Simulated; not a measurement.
# CH12OSi4: molecular dynamics

Purpose: to follow the molecule's vibrations and see whether its bonds hold. The start is relaxed first. Runs: 131 steps of 0.25 fs under a Langevin thermostat at 400 K; 159 steps of 0.5 fs under a Langevin thermostat at 500 K; 166 steps of 1 fs at constant energy, with velocities drawn for 1000 K. SMILES of the start: CO[Si]([SiH3])([SiH3])[SiH3].

All numbers below are computed with an electronic-structure code (RKS BHLYP/6-31G).

### 1 The system as given

Bond lengths (14 of 17 bonds, heavy atoms first): Si1–O2 1.680 Å, O2–C3 1.420 Å, Si1–Si7 2.220 Å, Si1–Si11 2.218 Å, Si1–Si15 2.218 Å, C3–H4 1.110 Å, C3–H5 1.110 Å, C3–H6 1.110 Å, Si7–H8 1.460 Å, Si7–H9 1.460 Å, Si7–H10 1.460 Å, Si11–H12 1.460 Å, Si11–H13 1.460 Å, Si11–H14 1.460 Å. Angles (14 of 31 angles, heavy atoms first): Si1–O2–C3 125.0°, O2–Si1–Si7 109.5°, O2–Si1–Si11 109.5°, O2–Si1–Si15 109.5°, Si7–Si1–Si11 109.5°, Si7–Si1–Si15 109.5°, Si11–Si1–Si15 109.5°, O2–C3–H4 109.5°, O2–C3–H5 109.5°, O2–C3–H6 109.5°, Si1–Si7–H8 109.5°, Si1–Si7–H9 109.5°, Si1–Si7–H10 109.5°, Si1–Si11–H12 109.5°.

The coordinates stand in the first input below.

### 2 Preparing the start

input.yaml

```yaml
crystal:
  periodic: [false, false, false]
  atoms:
    - { symbol: Si, position_ang: [0.0, 0.0, 0.0] }
    - { symbol: O, position_ang: [0.0, 0.0, 1.68] }
    - { symbol: C, position_ang: [-1.1112, -0.3437, 2.4945] }
    - { symbol: H, position_ang: [-1.814, -0.9775, 1.9143] }
    - { symbol: H, position_ang: [-0.7584, -0.9037, 3.3856] }
    - { symbol: H, position_ang: [-1.6313, 0.5809, 2.8212] }
    - { symbol: Si, position_ang: [2.0935, 0.0, -0.7393] }
    - { symbol: H, position_ang: [2.5508, -1.3762, -0.9079] }
    - { symbol: H, position_ang: [2.1573, 0.6939, -2.0222] }
    - { symbol: H, position_ang: [2.951, 0.6823, 0.2255] }
    - { symbol: Si, position_ang: [-1.0456, 1.8115, -0.7393] }
    - { symbol: H, position_ang: [-2.4302, 1.478, -1.0607] }
    - { symbol: H, position_ang: [-1.0215, 2.8436, 0.2931] }
    - { symbol: H, position_ang: [-0.3743, 2.3069, -1.9374] }
    - { symbol: Si, position_ang: [-1.0456, -1.8115, -0.7393] }
    - { symbol: H, position_ang: [-1.7029, -2.4846, 0.3772] }
    - { symbol: H, position_ang: [-2.0454, -1.4265, -1.7311] }
    - { symbol: H, position_ang: [-0.0777, -2.7173, -1.3511] }
basis:
  gaussian: { orbitals: "6-31G" }
hamiltonian:
  xc: { name: BHLYP }
relax:
  f_tol: 0.02
  max_steps: 40
```

The run is started by

```
dft run input.yaml --threads 2 --pin off --max-ram 3072MiB --backend cpu --events-out ev --progress --plain --runs-dir out
```

The log of the run, shortened:

```text
Warning: RAYON_NUM_THREADS=2 ignored (pool sized by the plan → 2); use --threads N
[...]
Functional definition: BHLYP
[...]
1230 factors; integrals over basis functions are off by at most 1.6e-4 eV
[...]
mean field -34780.87782311 eV, -1278.1736846735 hartree, gradient 4.1e-5 eV, S^2 0.000000; 0 other end points of the search recorded, 0 dependent functions left out
[...]
reference -34780.87804493 eV, -1278.1736928253 hartree; 41, 41 occupied and 53, 53 virtual orbitals, 1230 factors
relax step   1: F+E_penalty+E_count = -34780.87782311 eV  Δ(F+E_penalty+E_count) = +0.000e0 eV  max|allowed force component| = 1.724e0 eV/Å  Δτ_max = 0.0000 Å  (25 SCF iters, accepted)
[...]
relax step  10: F+E_penalty+E_count = -34781.75539314 eV  Δ(F+E_penalty+E_count) = -2.880e-3 eV  max|allowed force component| = 4.449e-2 eV/Å  Δτ_max = 0.0330 Å  (31 SCF iters, accepted)
[...]
relax step  13: F+E_penalty+E_count = -34781.74916148 eV  Δ(F+E_penalty+E_count) = +8.916e-3 eV  max|allowed force component| = 5.242e-1 eV/Å  Δτ_max = 0.0760 Å  (29 SCF iters, rejected (line search))
[...]
relax step  14: F+E_penalty+E_count = -34781.75918074 eV  Δ(F+E_penalty+E_count) = -1.103e-3 eV  max|allowed force component| = 1.895e-2 eV/Å  Δτ_max = 0.0375 Å  (23 SCF iters, accepted)
[...]
relax step  15: F+E_penalty+E_count = -34781.76108629 eV  Δ(F+E_penalty+E_count) = -1.906e-3 eV  max|allowed force component| = 5.214e-2 eV/Å  Δτ_max = 0.0976 Å  (30 SCF iters, accepted)
[...]
```

### 3 The output, continued: start relaxed

Output, continued:

```text
1230 factors; integrals over basis functions are off by at most 1.7e-4 eV
mean field -34781.76091694 eV, -1278.2061377731 hartree, gradient 1.5e-5 eV, S^2 0.000000; 0 other end points of the search recorded, 0 dependent functions left out
the calculation of the forces begins
reference -34781.76115347 eV, -1278.2061464655 hartree; 41, 41 occupied and 53, 53 virtual orbitals, 1230 factors
relax step  16: F+E_penalty+E_count = -34781.76091694 eV  Δ(F+E_penalty+E_count) = +1.694e-4 eV  max|allowed force component| = 1.392e-1 eV/Å  Δτ_max = 0.0965 Å  (30 SCF iters, rejected (line search))
these checks for a lower state are left out or cut short: starts, cluster_reference, orbital_swaps, neighbouring_geometries, increment
1230 factors; integrals over basis functions are off by at most 1.7e-4 eV
mean field -34781.76221107 eV, -1278.2061853317 hartree, gradient 1.5e-5 eV, S^2 0.000000; 0 other end points of the search recorded, 0 dependent functions left out
the calculation of the forces begins
reference -34781.76244730 eV, -1278.2061940128 hartree; 41, 41 occupied and 53, 53 virtual orbitals, 1230 factors
relax step  17: F+E_penalty+E_count = -34781.76221107 eV  Δ(F+E_penalty+E_count) = -1.125e-3 eV  max|allowed force component| = 4.761e-2 eV/Å  Δτ_max = 0.0475 Å  (30 SCF iters, accepted)
these checks for a lower state are left out or cut short: starts, cluster_reference, orbital_swaps, neighbouring_geometries, increment
1230 factors; integrals over basis functions are off by at most 1.7e-4 eV
mean field evaluation 128: about -34781.5812 eV, gradient 9.6e-3 eV
mean field -34781.76296763 eV, -1278.2062131346 hartree, gradient 1.5e-5 eV, S^2 0.000000; 0 other end points of the search recorded, 0 dependent functions left out
the calculation of the forces begins
reference -34781.76320424 eV, -1278.2062218301 hartree; 41, 41 occupied and 53, 53 virtual orbitals, 1230 factors
relax step  18: F+E_penalty+E_count = -34781.76296763 eV  Δ(F+E_penalty+E_count) = -7.566e-4 eV  max|allowed force component| = 6.032e-2 eV/Å  Δτ_max = 0.0732 Å  (30 SCF iters, accepted)
these checks for a lower state are left out or cut short: starts, cluster_reference, orbital_swaps, neighbouring_geometries, increment
1230 factors; integrals over basis functions are off by at most 1.7e-4 eV
mean field -34781.76343612 eV, -1278.2062303513 hartree, gradient 1.5e-5 eV, S^2 0.000000; 0 other end points of the search recorded, 0 dependent functions left out
the calculation of the forces begins
reference -34781.76367292 eV, -1278.2062390536 hartree; 41, 41 occupied and 53, 53 virtual orbitals, 1230 factors
relax step  19: F+E_penalty+E_count = -34781.76343612 eV  Δ(F+E_penalty+E_count) = -4.685e-4 eV  max|allowed force component| = 7.465e-2 eV/Å  Δτ_max = 0.0496 Å  (31 SCF iters, accepted)
these checks for a lower state are left out or cut short: starts, cluster_reference, orbital_swaps, neighbouring_geometries, increment
1230 factors; integrals over basis functions are off by at most 1.7e-4 eV
mean field -34781.76396249 eV, -1278.2062496951 hartree, gradient 1.7e-5 eV, S^2 0.000000; 0 other end points of the search recorded, 0 dependent functions left out
the calculation of the forces begins
reference -34781.76419940 eV, -1278.2062584014 hartree; 41, 41 occupied and 53, 53 virtual orbitals, 1230 factors
relax step  20: F+E_penalty+E_count = -34781.76396249 eV  Δ(F+E_penalty+E_count) = -5.264e-4 eV  max|allowed force component| = 5.794e-2 eV/Å  Δτ_max = 0.0250 Å  (23 SCF iters, accepted)
these checks for a lower state are left out or cut short: starts, cluster_reference, orbital_swaps, neighbouring_geometries, increment
1230 factors; integrals over basis functions are off by at most 1.7e-4 eV
mean field -34781.76462577 eV, -1278.2062740701 hartree, gradient 1.5e-5 eV, S^2 0.000000; 0 other end points of the search recorded, 0 dependent functions left out
the calculation of the forces begins
reference -34781.76486285 eV, -1278.2062827827 hartree; 41, 41 occupied and 53, 53 virtual orbitals, 1230 factors
relax step  21: F+E_penalty+E_count = -34781.76462577 eV  Δ(F+E_penalty+E_count) = -6.633e-4 eV  max|allowed force component| = 2.274e-2 eV/Å  Δτ_max = 0.0451 Å  (31 SCF iters, accepted)
these checks for a lower state are left out or cut short: starts, cluster_reference, orbital_swaps, neighbouring_geometries, increment
1230 factors; integrals over basis functions are off by at most 1.7e-4 eV
mean field evaluation 160: about -34781.7650 eV, gradient 1.5e-5 eV
mean field -34781.76497335 eV, -1278.2062868434 hartree, gradient 1.5e-5 eV, S^2 0.000000; 0 other end points of the search recorded, 0 dependent functions left out
the calculation of the forces begins
reference -34781.76521041 eV, -1278.2062955552 hartree; 41, 41 occupied and 53, 53 virtual orbitals, 1230 factors
relax step  22: F+E_penalty+E_count = -34781.76497335 eV  Δ(F+E_penalty+E_count) = -3.476e-4 eV  max|allowed force component| = 2.506e-2 eV/Å  Δτ_max = 0.0561 Å  (31 SCF iters, accepted)
these checks for a lower state are left out or cut short: starts, cluster_reference, orbital_swaps, neighbouring_geometries, increment
1230 factors; integrals over basis functions are off by at most 1.7e-4 eV
mean field -34781.76520188 eV, -1278.2062952419 hartree, gradient 1.5e-5 eV, S^2 0.000000; 0 other end points of the search recorded, 0 dependent functions left out
the calculation of the forces begins
reference -34781.76543879 eV, -1278.2063039483 hartree; 41, 41 occupied and 53, 53 virtual orbitals, 1230 factors
relax step  23: F+E_penalty+E_count = -34781.76520188 eV  Δ(F+E_penalty+E_count) = -2.285e-4 eV  max|allowed force component| = 2.792e-2 eV/Å  Δτ_max = 0.0515 Å  (31 SCF iters, accepted)
these checks for a lower state are left out or cut short: starts, cluster_reference, orbital_swaps, neighbouring_geometries, increment
1230 factors; integrals over basis functions are off by at most 1.7e-4 eV
mean field -34781.76531998 eV, -1278.2062995821 hartree, gradient 1.9e-5 eV, S^2 0.000000; 0 other end points of the search recorded, 0 dependent functions left out
the calculation of the forces begins
reference -34781.76555678 eV, -1278.2063082841 hartree; 41, 41 occupied and 53, 53 virtual orbitals, 1230 factors
relax step  24: F+E_penalty+E_count = -34781.76531998 eV  Δ(F+E_penalty+E_count) = -1.181e-4 eV  max|allowed force component| = 2.341e-2 eV/Å  Δτ_max = 0.0201 Å  (23 SCF iters, accepted)
these checks for a lower state are left out or cut short: starts, cluster_reference, orbital_swaps, neighbouring_geometries, increment
1230 factors; integrals over basis functions are off by at most 1.7e-4 eV
mean field -34781.76543141 eV, -1278.2063036769 hartree, gradient 1.1e-5 eV, S^2 0.000000; 0 other end points of the search recorded, 0 dependent functions left out
the calculation of the forces begins
reference -34781.76566797 eV, -1278.2063123705 hartree; 41, 41 occupied and 53, 53 virtual orbitals, 1230 factors
relax step  25: F+E_penalty+E_count = -34781.76543141 eV  Δ(F+E_penalty+E_count) = -1.114e-4 eV  max|allowed force component| = 1.620e-2 eV/Å  Δτ_max = 0.0285 Å  (23 SCF iters, accepted)
these checks for a lower state are left out or cut short: starts, cluster_reference, orbital_swaps, neighbouring_geometries, increment
1230 factors; integrals over basis functions are off by at most 1.7e-4 eV
mean field -34781.76549257 eV, -1278.2063059245 hartree, gradient 1.3e-5 eV, S^2 0.000000; 0 other end points of the search recorded, 0 dependent functions left out
the calculation of the forces begins
reference -34781.76572887 eV, -1278.2063146084 hartree; 41, 41 occupied and 53, 53 virtual orbitals, 1230 factors
relax step  26: F+E_penalty+E_count = -34781.76549257 eV  Δ(F+E_penalty+E_count) = -6.116e-5 eV  max|allowed force component| = 1.986e-2 eV/Å  Δτ_max = 0.0262 Å  (23 SCF iters, accepted)
1230 factors; integrals over basis functions are off by at most 1.7e-4 eV
mean field evaluation 192: about -34781.5834 eV, gradient 1.4e-1 eV
mean field -34781.76549257 eV, -1278.2063059245 hartree, gradient 1.3e-5 eV, S^2 0.000000; 1 other end points of the search recorded, 0 dependent functions left out
the calculation of the forces begins
reference -34781.76572887 eV, -1278.2063146084 hartree; 41, 41 occupied and 53, 53 virtual orbitals, 1230 factors
Total energy: -34781.76572887 eV, -1278.2063146084 hartree
Atom 0 at    -0.035434    -0.073531    -0.043391 Å, force    -0.013316     0.000123    -0.006009 eV/Å
Atom 1 at     0.070223    -0.300856     1.677965 Å, force     0.001898     0.002017    -0.001372 eV/Å
Atom 2 at    -1.019071    -0.414806     2.596002 Å, force    -0.003502     0.000488     0.001326 eV/Å
Atom 3 at    -1.650849    -1.271081     2.362738 Å, force     0.002755     0.003372     0.001937 eV/Å
Atom 4 at    -0.594961    -0.550461     3.582879 Å, force    -0.003863     0.000435    -0.003109 eV/Å
Atom 5 at    -1.635382     0.483652     2.597654 Å, force     0.003121    -0.005726     0.001164 eV/Å
Atom 6 at     2.232785     0.052171    -0.681730 Å, force     0.019863    -0.004595    -0.003701 eV/Å
Atom 7 at     2.946928    -1.195535    -0.286794 Å, force    -0.003260     0.009332    -0.004013 eV/Å
Atom 8 at     2.324097     0.206953    -2.166002 Å, force    -0.001465    -0.000746     0.010200 eV/Å
Atom 9 at     2.888711     1.227215    -0.039492 Å, force    -0.006417    -0.008285    -0.003002 eV/Å
Atom 10 at    -1.203102     1.933992    -0.559260 Å, force    -0.009668     0.012268    -0.001943 eV/Å
Atom 11 at    -2.628287     1.870702    -0.114554 Å, force     0.012366     0.002572    -0.003623 eV/Å
Atom 12 at    -0.553919     3.114771     0.082162 Å, force    -0.005034    -0.007012    -0.005794 eV/Å
Atom 13 at    -1.186720     2.125328    -2.041404 Å, force     0.000817    -0.005039     0.014903 eV/Å
Atom 14 at    -1.135378    -1.916836    -1.069487 Å, force     0.002286    -0.010494     0.002428 eV/Å
Atom 15 at    -2.526098    -2.085398    -0.550208 Å, force     0.009569     0.002400    -0.002251 eV/Å
Atom 16 at    -1.215066    -1.663780    -2.539814 Å, force     0.000305     0.000694     0.005452 eV/Å
Atom 17 at    -0.383979    -3.186398    -0.844165 Å, force    -0.006453     0.008198    -0.002593 eV/Å
Dipole moment:    -0.254601     0.004276    -0.012433 e Å
```

Run time: 4 min. Hardware: 2 threads of Arm Neoverse N1, shared host; peak memory 0.27 GiB.

The steps of the relaxation:

```tsv
step	energy from step 1 (eV)	largest force component (eV/Å)
1	0.0000	1.7240
2	-0.7277	0.8109
3	-0.7947	0.2547
4	-0.8341	0.1740
5	-0.8367	0.5572
6	-0.8525	0.1332
7	-0.8662	0.0264
8	-0.8686	0.1611
9	-0.8747	0.1159
10	-0.8776	0.0445
11	-0.8803	0.0252
12x	-0.8774	0.2366
13x	-0.8713	0.5242
14	-0.8814	0.0189
15	-0.8833	0.0521
16x	-0.8831	0.1392
17	-0.8844	0.0476
18	-0.8851	0.0603
19	-0.8856	0.0746
20	-0.8861	0.0579
21	-0.8868	0.0227
22	-0.8871	0.0251
23	-0.8874	0.0279
24	-0.8875	0.0234
25	-0.8876	0.0162
26	-0.8877	0.0199
```

Step 1 is the start. 3 steps were tried and not accepted (marked x).

After: Bond lengths (14 of 17 bonds, heavy atoms first): Si1–O2 1.740 Å, O2–C3 1.429 Å, Si1–Si7 2.360 Å, Si1–Si11 2.379 Å, Si1–Si15 2.379 Å, C3–H4 1.089 Å, C3–H5 1.083 Å, C3–H6 1.090 Å, Si7–H8 1.491 Å, Si7–H9 1.495 Å, Si7–H10 1.491 Å, Si11–H12 1.494 Å, Si11–H13 1.492 Å, Si11–H14 1.495 Å. Angles (14 of 31 angles, heavy atoms first): Si1–O2–C3 126.9°, O2–Si1–Si7 102.5°, O2–Si1–Si11 110.8°, O2–Si1–Si15 110.7°, Si7–Si1–Si11 111.6°, Si7–Si1–Si15 111.7°, Si11–Si1–Si15 109.5°, O2–C3–H4 111.5°, O2–C3–H5 107.3°, O2–C3–H6 111.5°, Si1–Si7–H8 110.1°, Si1–Si7–H9 109.4°, Si1–Si7–H10 110.4°, Si1–Si11–H12 111.6°.

### 4 Run 1

131 steps of 0.25 fs under a Langevin thermostat at 400 K, from the relaxed start.

input.yaml

```yaml
crystal:
  periodic: [false, false, false]
  atoms:
    - { symbol: Si, position_ang: [-0.035434, -0.073531, -0.043391] }
    - { symbol: O, position_ang: [0.070223, -0.300856, 1.677965] }
    - { symbol: C, position_ang: [-1.019071, -0.414806, 2.596002] }
    - { symbol: H, position_ang: [-1.650849, -1.271081, 2.362738] }
    - { symbol: H, position_ang: [-0.594961, -0.550461, 3.582879] }
    - { symbol: H, position_ang: [-1.635382, 0.483652, 2.597654] }
    - { symbol: Si, position_ang: [2.232785, 0.052171, -0.68173] }
    - { symbol: H, position_ang: [2.946928, -1.195535, -0.286794] }
    - { symbol: H, position_ang: [2.324097, 0.206953, -2.166002] }
    - { symbol: H, position_ang: [2.888711, 1.227215, -0.039492] }
    - { symbol: Si, position_ang: [-1.203102, 1.933992, -0.55926] }
    - { symbol: H, position_ang: [-2.628287, 1.870702, -0.114554] }
    - { symbol: H, position_ang: [-0.553919, 3.114771, 0.082162] }
    - { symbol: H, position_ang: [-1.18672, 2.125328, -2.041404] }
    - { symbol: Si, position_ang: [-1.135378, -1.916836, -1.069487] }
    - { symbol: H, position_ang: [-2.526098, -2.085398, -0.550208] }
    - { symbol: H, position_ang: [-1.215066, -1.66378, -2.539814] }
    - { symbol: H, position_ang: [-0.383979, -3.186398, -0.844165] }
basis:
  gaussian: { orbitals: "6-31G" }
hamiltonian:
  xc: { name: BHLYP }
md:
  timestep: 0.25
  n_steps: 131
  ensemble: nvt_langevin
  temperature: 400.0
  initial_velocities: maxwell_boltzmann
  seed: 536371
  friction: 0.005
```

The run is started by

```
dft run input.yaml --threads 2 --pin off --max-ram 3072MiB --backend cpu --events-out ev --progress --plain --runs-dir out
```

The log of the run, shortened:

```text
Warning: RAYON_NUM_THREADS=2 ignored (pool sized by the plan → 2); use --threads N
[...]
Functional definition: BHLYP
[...]
1228 factors; integrals over basis functions are off by at most 1.7e-4 eV
[...]
mean field -34781.76548743 eV, -1278.2063057355 hartree, gradient 6.2e-5 eV, S^2 0.000000; 0 other end points of the search recorded, 0 dependent functions left out
[...]
md step    45: t =    11.25 fs  T =   186.7 K  F+E_penalty+E_count = -34781.20405210 eV  E_kin = 0.434369 eV  (23 SCF iters)
[...]
md step    60: t =    15.00 fs  T =   276.1 K  F+E_penalty+E_count = -34781.40011636 eV  E_kin = 0.642494 eV  (24 SCF iters)
md step    61: t =    15.25 fs  T =   284.7 K  F+E_penalty+E_count = -34781.40724383 eV  E_kin = 0.662472 eV  (23 SCF iters)
md step    62: t =    15.50 fs  T =   287.0 K  F+E_penalty+E_count = -34781.41014979 eV  E_kin = 0.667766 eV  (24 SCF iters)
```

### 5 The log goes on: dynamics from the start

Output, continued, shortened:

```text
md step    63: t =    15.75 fs  T =   279.2 K  F+E_penalty+E_count = -34781.40890123 eV  E_kin = 0.649718 eV  (24 SCF iters)
[...]
md step    80: t =    20.00 fs  T =   221.4 K  F+E_penalty+E_count = -34781.29681798 eV  E_kin = 0.515196 eV  (23 SCF iters)
[...]
md step    97: t =    24.25 fs  T =   179.3 K  F+E_penalty+E_count = -34781.16414790 eV  E_kin = 0.417278 eV  (24 SCF iters)
[...]
Atom 14 at    -1.143742    -2.007276    -0.942281 Å, force     0.015346     0.487009    -0.439437 eV/Å
Atom 15 at    -2.436566    -2.264565    -0.275912 Å, force    -0.341792     0.144264     0.126245 eV/Å
Atom 16 at    -1.394020    -1.895754    -2.430622 Å, force     0.054742     0.204317     0.346471 eV/Å
Atom 17 at    -0.398881    -3.251928    -0.771809 Å, force     0.528022    -0.438650     0.149518 eV/Å
Dipole moment:    -0.277722    -0.025202     0.015281 e Å
```

It took 19 min on 2 threads of Arm Neoverse N1, shared host; peak memory 0.26 GiB.

### 6 What the atoms did

The trajectory, every 7 steps (energies from step 0):

```tsv
time (fs)	T (K)	potential energy change (meV/atom)
0.0	378	0.0
1.8	335	6.3
3.5	282	14.7
5.2	275	17.7
7.0	229	22.3
8.8	201	27.5
10.5	189	30.6
12.2	190	30.4
14.0	252	23.7
15.8	279	19.8
17.5	234	24.7
19.2	207	27.0
21.0	226	25.3
22.8	216	28.2
24.5	172	34.1
26.2	165	35.5
28.0	187	32.9
29.8	238	25.5
31.5	285	18.1
32.8	296	17.1
```

time (fs), T (K) and a bar:
```
      0.0        378 ##############################
      1.5        345 #########################
      2.8        299 ###################
      4.2        288 #################
      5.8        267 ##############
      7.0        229 #########
      8.5        209 ######
     10.0        189 ###
     11.5        183 ###
     12.8        211 ######
     14.2        265 ##############
     15.8        279 ################
     17.0        258 #############
     18.5        211 ######
     20.0        221 ########
     21.2        227 #########
     22.8        216 #######
     24.2        179 ##
     25.8        165 
     27.0        173 #
     28.5        198 #####
     30.0        237 ##########
     31.2        284 #################
     32.8        296 ###################
```

(Part 1 of 3 ends here.)
